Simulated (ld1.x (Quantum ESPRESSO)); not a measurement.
**A TM potential for platinum, from input to tests**

Task: generate the file, and judge it by its errors in other configurations, its logarithmic derivatives, its ghosts and its cutoff.

Method: ld1.x (Quantum ESPRESSO) 7.5, PBE, scalar-relativistic.

## 1. Settings

Typed settings, in words:

```
element                        : platinum (Pt, Z = 78)
type                           : norm-conserving Troullier–Martins (Kleinman–Bylander form)
frozen core                    : [Kr] 4d10 4f14
valence charge                 : 18
reference configuration        : 5s2 5p6 5d9 6s1 6p0
partial waves                  : 5p (bound): rc 1.30 bohr; 5d (bound): rc 1.45 bohr; 5s (bound): rc 1.40 bohr
occupied shells without a wave : 6s
local potential                : the s channel
core correction                : Bessel-smoothed model core inside 0.85 bohr
```

The outer shells as boxes (Hund's rule for the drawing; the calculation is spin-unpolarised):

```
[Kr] core
4d [↑↓][↑↓][↑↓][↑↓][↑↓]
4f [↑↓][↑↓][↑↓][↑↓][↑↓][↑↓][↑↓]
5s [↑↓]
5p [↑↓][↑↓][↑↓]
5d [↑↓][↑↓][↑↓][↑↓][↑ ]
6s [↑ ]
6p [  ][  ][  ]
```

## 2. The generation run

Pt.in reads:

```
 &input
   title='Pt', zed=78., rel=1, dft='PBE', iswitch=3,
   config='[Xe] 4f14 5d9 6s1 6p0',
   nld=3, rlderiv=1.60, eminld=-9.0, emaxld=5.0, deld=0.04
 /
 &inputp
   pseudotype=2, tm=.true., lloc=0,
   nlcc=.true., new_core_ps=.true., rcore=0.85,
   file_pseudopw='Pt.UPF', file_wfcaegen='ae.wfc', file_wfcncgen='nc.wfc', file_beta='beta', file_chi='chi'
 /
3
5P  2  1   6.00   0.00  1.30  1.30  0.0
5D  3  2   9.00   0.00  1.45  1.45  0.0
5S  1  0   2.00   0.00  1.40  1.40  0.0
 &test
   configts(1)='5s2 5p6 5d9 6s1 6p0'
 /
```

Command:

```bash
$ ld1.x < Pt.in > Pt.out
```

What the program wrote to Pt.out (without the banner and most projector matrices):

```text
     Program LD1 v.7.5
     --------------------------- All-electron run ----------------------------

     Pt
     scalar relativistic calculation

     atomic number is 78.00
     dft =PBE   lsd =0 sic =0 latt =0  beta=0.20 tr2=1.0E-14
     Exchange-correlation= PBE
                           (   1   4   3   4   0   0   0)
     mesh =1277 r(mesh) =  98.81913 a.u. xmin = -7.00 dx = 0.01250
     1 Ry =  13.60569312 eV, c = 137.03599908

     n l     nl                  e(Ry)          e(Ha)          e(eV)
     1 0     1S 1( 2.00)     -5765.1789     -2882.5894    -78439.2542
     2 0     2S 1( 2.00)     -1012.7710      -506.3855    -13779.4512
     2 1     2P 1( 6.00)      -877.5779      -438.7889    -11940.0552
     3 0     3S 1( 2.00)      -237.8928      -118.9464     -3236.6959
     3 1     3P 1( 6.00)      -198.5305       -99.2653     -2701.1453
     4 0     4S 1( 2.00)       -51.1201       -25.5601      -695.5248
     4 1     4P 1( 6.00)       -38.2145       -19.1072      -519.9347
     3 2     3D 1(10.00)      -155.8883       -77.9441     -2120.9682
     5 0     5S 1( 2.00)        -7.4835        -3.7418      -101.8186
     5 1     5P 1( 6.00)        -4.1173        -2.0586       -56.0182
     4 2     4D 1(10.00)       -22.5518       -11.2759      -306.8335
     4 3     4F 1(14.00)        -5.1506        -2.5753       -70.0775
     5 2     5D 1( 9.00)        -0.4514        -0.2257        -6.1410
     6 0     6S 1( 1.00)        -0.4159        -0.2080        -5.6590
     6 1     6P 1( 0.00)        -0.0618        -0.0309        -0.8404

     final scf error:  8.4E-15 reached in  33 iterations

     Etot =  -36827.040744 Ry,  -18413.520372 Ha, -501057.414987 eV

     Ekin =   41083.472486 Ry,   20541.736243 Ha,  558969.119073 eV
     Encl =  -91527.342179 Ry,  -45763.671089 Ha,-1245292.930048 eV
     Eh   =   14325.193858 Ry,    7162.596929 Ha,  194904.191556 eV
     Exc  =    -708.364909 Ry,    -354.182454 Ha,   -9637.795568 eV

     normalization and overlap integrals

     s(1S/1S) =  1.000000  <r> =   0.0171  <r2> =    0.0004  r(max) =   0.0106
     s(2S/2S) =  1.000000  <r> =   0.0723  <r2> =    0.0062  r(max) =   0.0612
     s(2P/2P) =  1.000000  <r> =   0.0652  <r2> =    0.0052  r(max) =   0.0507
     s(3S/3S) =  1.000000  <r> =   0.1871  <r2> =    0.0400  r(max) =   0.1726
     s(3P/3P) =  1.000000  <r> =   0.1882  <r2> =    0.0411  r(max) =   0.1726
     s(4S/4S) =  1.000000  <r> =   0.4150  <r2> =    0.1944  r(max) =   0.3890
     s(4P/4P) =  1.000000  <r> =   0.4419  <r2> =    0.2219  r(max) =   0.4089
     s(3D/3D) =  1.000000  <r> =   0.1704  <r2> =    0.0340  r(max) =   0.1396
     s(5S/5S) =  1.000000  <r> =   0.9525  <r2> =    1.0184  r(max) =   0.8657
     s(5P/5P) =  1.000000  <r> =   1.1047  <r2> =    1.3824  r(max) =   0.9810
     s(4D/4D) =  1.000000  <r> =   0.4682  <r2> =    0.2534  r(max) =   0.4193
     s(4F/4F) =  1.000000  <r> =   0.5162  <r2> =    0.3247  r(max) =   0.3842
     s(5D/5D) =  1.000000  <r> =   1.6991  <r2> =    3.5189  r(max) =   1.2596
     s(6S/6S) =  1.000000  <r> =   2.9330  <r2> =    9.9362  r(max) =   2.3828
     s(6P/6P) =  1.000000  <r> =   5.0579  <r2> =   31.0052  r(max) =   3.6906

     ------------------------ End of All-electron run ------------------------

     --------------------- Generating NC pseudopotential ---------------------

      Generating local pot.: lloc=0, matching radius rcloc =   1.4000

      Computing core charge for nlcc:

       r > 0.85 : true rho core
      Core charge pseudized with two Bessel functions
      Integrated core pseudo-charge :  23.75

      Wfc   5P  rcut= 1.308  Using Troullier-Martins method

      Wfc   5D  rcut= 1.445  Using Troullier-Martins method

     ------------------- End of pseudopotential generation -------------------

     [... the all-electron block is printed once more ...]


     Computing logarithmic derivative in   1.60731
     Computing logarithmic derivative in   1.60731
     Computing the partial wave expansion
       no projector for channel:   0
     R is outside the sphere for l=    1 j= 0.00
     R is outside the sphere for l=    2 j= 0.00

     ---------------------- Testing the pseudopotential ----------------------

     Pt
     scalar relativistic calculation

     atomic number is 78.00   valence charge is 18.00
     dft =PBE   lsd =0 sic =0 latt =0  beta=0.20 tr2=1.0E-14
     mesh =1277 r(mesh) =  98.81913 xmin = -7.00 dx = 0.01250

     n l     nl             e AE (Ry)        e PS (Ry)    De AE-PS (Ry)
     1 0     5S   1( 2.00)       -7.48353       -7.48353        0.00000
     2 1     5P   1( 6.00)       -4.11726       -4.11731        0.00004
     3 2     5D   1( 9.00)       -0.45135       -0.45135       -0.00000
     2 0     6S   1( 1.00)       -0.41593       -0.51943        0.10350  !
     3 1     6P   1( 0.00)       -0.06177       -0.06412        0.00236

     eps = 3.3E-15  iter = 17

     Etot =  -36827.040744 Ry,  -18413.520372 Ha, -501057.414987 eV
     Etotps =  -327.307284 Ry,    -163.653642 Ha,   -4453.242462 eV

     Ekin =      74.987134 Ry,      37.493567 Ha,    1020.251931 eV
     Encl =    -498.720171 Ry,    -249.360085 Ha,   -6785.433597 eV
     Ehrt =     204.289993 Ry,     102.144997 Ha,    2779.506958 eV
     Ecxc =    -114.077480 Ry,     -57.038740 Ha,   -1552.103190 eV
     (Ecc =     -84.014531 Ry,     -42.007265 Ha,   -1143.075921 eV)
     Epseu=       6.213240 Ry,       3.106620 Ha,      84.535435 eV

     ---------------------- End of pseudopotential test ----------------------
```

Run time: 2.2 s. Hardware: 1 thread of Neoverse-V1, shared host. This counts the later configuration tests of the new file too.

All-electron and pseudo partial waves u(r) = r·R(r), from the program's wave files:

```tsv
r (bohr)	5p AE	5p PS
0.072	-0.0213	0.0097
0.145	0.3975	0.0394
0.217	-0.0242	0.0882
0.290	-0.4806	0.1573
0.362	-0.5924	0.2442
0.435	-0.4117	0.3503
0.507	-0.0908	0.4702
0.580	0.2604	0.6023
0.652	0.5661	0.7359
0.725	0.8067	0.8644
0.798	0.9727	0.9742
0.870	1.0701	1.0537
0.942	1.1129	1.0978
1.015	1.1131	1.1049
1.088	1.0816	1.0788
1.160	1.0294	1.0288
1.232	0.9639	0.9639
1.305	0.8901	0.8901
1.378	0.8134	0.8134
1.450	0.7382	0.7382
1.522	0.6655	0.6655
1.595	0.5957	0.5957
1.668	0.5308	0.5308
1.740	0.4719	0.4719
1.812	0.4181	0.4181
1.885	0.3689	0.3689
```

## 3. Testing the new file in other configurations

Pt.test.in reads:

```
 &input
   title='Pt', zed=78., rel=1, dft='PBE', iswitch=2,
   config='[Xe] 4f14 5d9 6s1 6p0'
 /
 &test
   file_pseudo='Pt.UPF', nconf=8,
   configts(1)='5s2 5p6 5d9 6s1 6p0',
   configts(2)='5s2 5p6 5d9 6s0 6p0',
   configts(3)='5s2 5p6 5d8 6s0 6p0',
   configts(4)='5s2 5p6 5d7 6s0 6p0',
   configts(5)='5s2 5p6 5d8 6s1 6p0',
   configts(6)='5s2 5p6 5d8 6s2 6p0',
   configts(7)='5s2 5p6 5d10 6s0 6p0',
   configts(8)='5s1 5p6 5d9 6s1 6p0'
 /
```

Command:

```bash
$ ld1.x < Pt.test.in > Pt.test.out
```

Pt.test.out, the pseudopotential blocks:

```text
     ---------------------- Testing the pseudopotential ----------------------

     Pt
     scalar relativistic calculation

     atomic number is 78.00   valence charge is 18.00
     dft =PBE   lsd =0 sic =0 latt =0  beta=0.20 tr2=1.0E-14
     mesh =1277 r(mesh) =  98.81913 xmin = -7.00 dx = 0.01250

     n l     nl             e AE (Ry)        e PS (Ry)    De AE-PS (Ry)
     1 0     5S   1( 2.00)       -7.48353       -7.48353        0.00000
     2 1     5P   1( 6.00)       -4.11726       -4.11731        0.00004
     3 2     5D   1( 9.00)       -0.45135       -0.45135       -0.00000
     2 0     6S   1( 1.00)       -0.41593       -0.51943        0.10350  !
     3 1     6P   1( 0.00)       -0.06177       -0.06412        0.00236

     eps = 3.0E-15  iter = 17

     Etot =  -36827.040744 Ry,  -18413.520372 Ha, -501057.414987 eV
     Etotps =  -327.307284 Ry,    -163.653642 Ha,   -4453.242461 eV

     Ekin =      74.987134 Ry,      37.493567 Ha,    1020.251933 eV
     Encl =    -498.720171 Ry,    -249.360085 Ha,   -6785.433596 eV
     Ehrt =     204.289993 Ry,     102.144997 Ha,    2779.506957 eV
     Ecxc =    -114.077480 Ry,     -57.038740 Ha,   -1552.103190 eV
     (Ecc =     -84.014531 Ry,     -42.007265 Ha,   -1143.075921 eV)
     Epseu=       6.213240 Ry,       3.106620 Ha,      84.535434 eV

     ---------------------- End of pseudopotential test ----------------------

     ---------------------- Testing the pseudopotential ----------------------

     Pt
     [...]
     n l     nl             e AE (Ry)        e PS (Ry)    De AE-PS (Ry)
     1 0     5S   1( 2.00)       -8.08868       -8.15568        0.06700  !
     2 1     5P   1( 6.00)       -4.72626       -4.78447        0.05821  !
     3 2     5D   1( 9.00)       -1.05131       -1.09781        0.04650  !
     2 0     6S   1( 0.00)       -0.94666       -1.10844        0.16179  !
     3 1     6P   1( 0.00)       -0.48931       -0.52226        0.03295  !

     eps = 4.8E-15  iter = 21

     Etot =  -36826.365005 Ry,  -18413.182502 Ha, -501048.221089 eV
     Etotps =  -326.499226 Ry,    -163.249613 Ha,   -4442.248268 eV
     dEtot_ae =       0.675739 Ry
     dEtot_ps =       0.808058 Ry,   Delta E=      -0.132319 Ry

     [...]
     ---------------------- End of pseudopotential test ----------------------

     ---------------------- Testing the pseudopotential ----------------------

     Pt
     [...]
     n l     nl             e AE (Ry)        e PS (Ry)    De AE-PS (Ry)
     1 0     5S   1( 2.00)       -9.02316       -9.10191        0.07874  !
     2 1     5P   1( 6.00)       -5.64791       -5.71783        0.06992  !
     3 2     5D   1( 8.00)       -1.90197       -1.96033        0.05835  !
     2 0     6S   1( 0.00)       -1.62679       -1.84009        0.21330  !
     3 1     6P   1( 0.00)       -1.05468       -1.10487        0.05020  !

     eps = 6.9E-15  iter = 22

     Etot =  -36824.897554 Ry,  -18412.448777 Ha, -501028.255408 eV
     Etotps =  -324.978885 Ry,    -162.489442 Ha,   -4421.562978 eV
     dEtot_ae =       2.143189 Ry
     dEtot_ps =       2.328399 Ry,   Delta E=      -0.185210 Ry

     [...]
     ---------------------- End of pseudopotential test ----------------------

     ---------------------- Testing the pseudopotential ----------------------

     Pt
     [...]
     n l     nl             e AE (Ry)        e PS (Ry)    De AE-PS (Ry)
     1 0     5S   1( 2.00)      -10.07200      -10.15948        0.08748  !
     2 1     5P   1( 6.00)       -6.67718       -6.75591        0.07873  !
     3 2     5D   1( 7.00)       -2.84915       -2.91676        0.06761  !
     2 0     6S   1( 0.00)       -2.37844       -2.64891        0.27047  !
     3 1     6P   1( 0.00)       -1.70109       -1.76782        0.06673  !

     eps = 2.6E-15  iter = 24

     Etot =  -36822.529665 Ry,  -18411.264833 Ha, -500996.038641 eV
     Etotps =  -322.547362 Ry,    -161.273681 Ha,   -4388.480429 eV
     dEtot_ae =       4.511078 Ry
     dEtot_ps =       4.759922 Ry,   Delta E=      -0.248843 Ry

     [...]
     ---------------------- End of pseudopotential test ----------------------

     ---------------------- Testing the pseudopotential ----------------------

     Pt
     [...]
     n l     nl             e AE (Ry)        e PS (Ry)    De AE-PS (Ry)
     1 0     5S   1( 2.00)       -8.31551       -8.31864        0.00313
     2 1     5P   1( 6.00)       -4.93925       -4.94513        0.00588  !
     3 2     5D   1( 8.00)       -1.21272       -1.22127        0.00855  !
     2 0     6S   1( 1.00)       -1.02650       -1.17499        0.14849  !
     3 1     6P   1( 0.00)       -0.53658       -0.55338        0.01679  !

     eps = 1.1E-16  iter = 20

     Etot =  -36826.219990 Ry,  -18413.109995 Ha, -501046.248059 eV
     Etotps =  -326.481770 Ry,    -163.240885 Ha,   -4442.010777 eV
     dEtot_ae =       0.820754 Ry
     dEtot_ps =       0.825514 Ry,   Delta E=      -0.004759 Ry

     [...]
     ---------------------- End of pseudopotential test ----------------------

     ---------------------- Testing the pseudopotential ----------------------

     Pt
     [...]
     n l     nl             e AE (Ry)        e PS (Ry)    De AE-PS (Ry)
     1 0     5S   1( 2.00)       -7.68517       -7.62615       -0.05901  !
     2 1     5P   1( 6.00)       -4.30656       -4.25814       -0.04842  !
     3 2     5D   1( 8.00)       -0.59130       -0.55632       -0.03499  !
     2 0     6S   1( 2.00)       -0.47787       -0.57075        0.09288  !
     3 1     6P   1( 0.00)       -0.08528       -0.07832       -0.00696  !

     eps = 7.3E-15  iter = 21

     Etot =  -36826.966904 Ry,  -18413.483452 Ha, -501056.410345 eV
     Etotps =  -327.349030 Ry,    -163.674515 Ha,   -4453.810450 eV
     dEtot_ae =       0.073840 Ry
     dEtot_ps =      -0.041746 Ry,   Delta E=       0.115586 Ry

     [...]
     ---------------------- End of pseudopotential test ----------------------

     ---------------------- Testing the pseudopotential ----------------------

     Pt
     [...]
     n l     nl             e AE (Ry)        e PS (Ry)    De AE-PS (Ry)
     1 0     5S   1( 2.00)       -7.30575       -7.35522        0.04946  !
     2 1     5P   1( 6.00)       -3.94931       -3.99023        0.04092  !
     3 2     5D   1(10.00)       -0.32789       -0.35786        0.02997  !
     2 0     6S   1( 0.00)       -0.35939       -0.46720        0.10782  !
     3 1     6P   1( 0.00)       -0.04081       -0.05217        0.01136  !

     eps = 3.6E-15  iter = 15

     Etot =  -36827.042042 Ry,  -18413.521021 Ha, -501057.432653 eV
     Etotps =  -327.215007 Ry,    -163.607504 Ha,   -4451.986973 eV
     dEtot_ae =      -0.001298 Ry
     dEtot_ps =       0.092277 Ry,   Delta E=      -0.093575 Ry

     [...]
     ---------------------- End of pseudopotential test ----------------------

     ---------------------- Testing the pseudopotential ----------------------

     Pt
     [...]
     n l     nl             e AE (Ry)        e PS (Ry)    De AE-PS (Ry)
     1 0     5S   1( 1.00)       -8.50760       -8.54067        0.03307  !
     2 1     5P   1( 6.00)       -5.09411       -5.10520        0.01109  !
     3 2     5D   1( 9.00)       -1.29312       -1.29570        0.00257
     2 0     6S   1( 1.00)       -1.03932       -1.21121        0.17189  !
     3 1     6P   1( 0.00)       -0.53956       -0.55698        0.01742  !

     eps = 4.6E-15  iter = 16

     Etot =  -36819.066865 Ry,  -18409.533432 Ha, -500948.924835 eV
     Etotps =  -319.310460 Ry,    -159.655230 Ha,   -4344.440133 eV
     dEtot_ae =       7.973879 Ry
     dEtot_ps =       7.996824 Ry,   Delta E=      -0.022945 Ry

     [...]
     ---------------------- End of pseudopotential test ----------------------
```

Energies count from the reference configuration 5s2 5p6 5d9 6s1 6p0; the error is all-electron less pseudo.

```csv
valence configuration,charge,ΔE all-electron (eV),error AE − PS (meV)
5s2 5p6 5d9 6s0 6p0,+1,9.194,-1800
5s2 5p6 5d8 6s0 6p0,+2,29.160,-2520
5s2 5p6 5d7 6s0 6p0,+3,61.376,-3386
5s2 5p6 5d8 6s1 6p0,+1,11.167,-65
5s2 5p6 5d8 6s2 6p0,0,1.005,+1573
5s2 5p6 5d10 6s0 6p0,0,-0.018,-1273
5s1 5p6 5d9 6s1 6p0,+1,108.490,-312
```

## 4. Scattering by logarithmic derivatives

Taken from the files of the generation run. The phase is arctan(r·u′/u) with u = r·R, unwrapped, with energies in Ry. A pole is an energy at which the radial function vanishes at the test radius. The pseudo phase is shifted by a multiple of π to meet the all-electron one at the reference energy. Levels narrower than the energy grid can be missing from the poles. The last column is the largest difference on the grid between −1 and +1 Ry.

| channel | radius (bohr) | reference (Ry) | poles AE | poles PS | window around the reference with phases within 0.05 rad (Ry) | largest difference near zero (rad) |
| --- | --- | --- | --- | --- | --- | --- |
| s | 1.61 | -7.48 | -6.67 | -6.68 | below -1.9 | 0.403 |
| p | 1.61 | -4.12 | -2.50 | -2.52 | below 3.4 | 0.011 |
| d | 1.61 | -0.45 | 3.21 | 3.18 | the whole range | 0.001 |

Phases (rad) along the scan:

```tsv
E (Ry)	s AE	s PS	d AE	d PS
-9.00	1.052	1.041	1.344	1.343
-8.52	0.753	0.734	1.336	1.335
-8.04	-0.345	-0.363	1.327	1.326
-7.56	-1.240	-1.240	1.317	1.316
-7.08	-1.481	-1.482	1.306	1.305
-6.60	-1.581	-1.584	1.293	1.292
-6.12	-1.638	-1.643	1.278	1.277
-5.64	-1.676	-1.683	1.260	1.259
-5.16	-1.705	-1.714	1.239	1.238
-4.68	-1.729	-1.741	1.213	1.212
-4.20	-1.751	-1.765	1.181	1.180
-3.72	-1.771	-1.790	1.139	1.138
-3.24	-1.791	-1.815	1.082	1.081
-2.76	-1.812	-1.842	1.002	1.001
-2.28	-1.834	-1.873	0.881	0.879
-1.80	-1.857	-1.909	0.681	0.680
-1.32	-1.884	-1.954	0.336	0.335
-0.84	-1.915	-2.011	-0.193	-0.193
-0.36	-1.951	-2.088	-0.707	-0.707
0.12	-1.994	-2.199	-1.034	-1.034
0.60	-2.049	-2.366	-1.224	-1.224
1.08	-2.118	-2.634	-1.341	-1.342
1.56	-2.210	-3.045	-1.421	-1.421
2.04	-2.335	-3.530	-1.478	-1.479
2.52	-2.511	-3.915	-1.522	-1.523
3.00	-2.758	-4.160	-1.557	-1.559
3.48	-3.079	-4.315	-1.587	-1.589
3.96	-3.431	-4.418	-1.613	-1.616
4.44	-3.737	-4.490	-1.637	-1.640
4.92	-3.967	-4.545	-1.659	-1.662
```

## 5. Plane-wave convergence, by spherical Bessel functions

This step uses the generator's waves and projectors in a separate script. Basis: spherical Bessel functions vanishing at 20 bohr, q² up to the cutoff; potential fixed at the reference.

All-electron valence levels (Ry): 5p -4.1173, 6p -0.0618, 5d -0.4513, 5s -7.4835, 6s -0.4159. The lowest levels of each channel (Ry) by cutoff; the last column sums, over occupied levels, occupation times the distance from the level at 400 Ry. A positive value at high cutoff is not a bound level.

```tsv
cutoff (Ry)	p #1	p #2	d #1	s #1	s #2	f #1	Σ f·Δε (mRy)
8	-2.8275	-0.0198	0.0381	-7.0393	-0.3921	0.1139	13159.0
15	-3.8928	-0.0526	-0.1867	-7.1448	-0.4894	0.1139	4436.2
30	-4.0180	-0.0611	-0.4362	-7.3877	-0.5011	0.1139	941.4
45	-4.0822	-0.0625	-0.4506	-7.4657	-0.5155	0.1139	256.0
60	-4.1101	-0.0637	-0.4509	-7.4689	-0.5182	0.1139	76.9
90	-4.1141	-0.0640	-0.4513	-7.4824	-0.5189	0.1139	21.8
110	-4.1163	-0.0640	-0.4513	-7.4829	-0.5193	0.1139	7.2
140	-4.1171	-0.0641	-0.4513	-7.4833	-0.5194	0.1139	1.1
160	-4.1172	-0.0641	-0.4513	-7.4835	-0.5194	0.1139	0.7
200	-4.1173	-0.0641	-0.4513	-7.4835	-0.5194	0.1139	0.1
400	-4.1173	-0.0641	-0.4513	-7.4835	-0.5194	0.1139	0.0
```

The sum stays within 10 mRy from 110 Ry and within 1 mRy from 160 Ry. The sum leaves out empty levels, which can need more. Ghost test: no level below the all-electron spectrum of its channel (p, d, s, f tested).

## 6. What came out

```
                                                quantity                               value
               cutoffs for 10 and 1 mRy, occupied levels                   110 Ry and 160 Ry
                                            bound ghosts                          none found
                       largest miss of a reference level                       1408 meV (6s)
                            largest test error (AE − PS)  -3386 meV, for 5s2 5p6 5d7 6s0 6p0
largest phase difference near zero energy, channels read                           0.403 rad
```

In words: Already in the reference configuration the 6s level is off by 1408 meV; it has no partial wave or projector of its own. By total energies transferability is poor: the largest error is 3386 meV on 61.4 eV, for 5s2 5p6 5d7 6s0 6p0. That test lies far up in energy; among those under 40 eV, nearer to bonding, the largest error is 2520 meV. By its cutoff, 110 Ry for the looser tolerance, it is hard. No bound ghost shows below the valence levels. Of the channels read, s scatters worst near zero energy, by up to 0.40 rad. All of this concerns the isolated atom, not yet a solid.
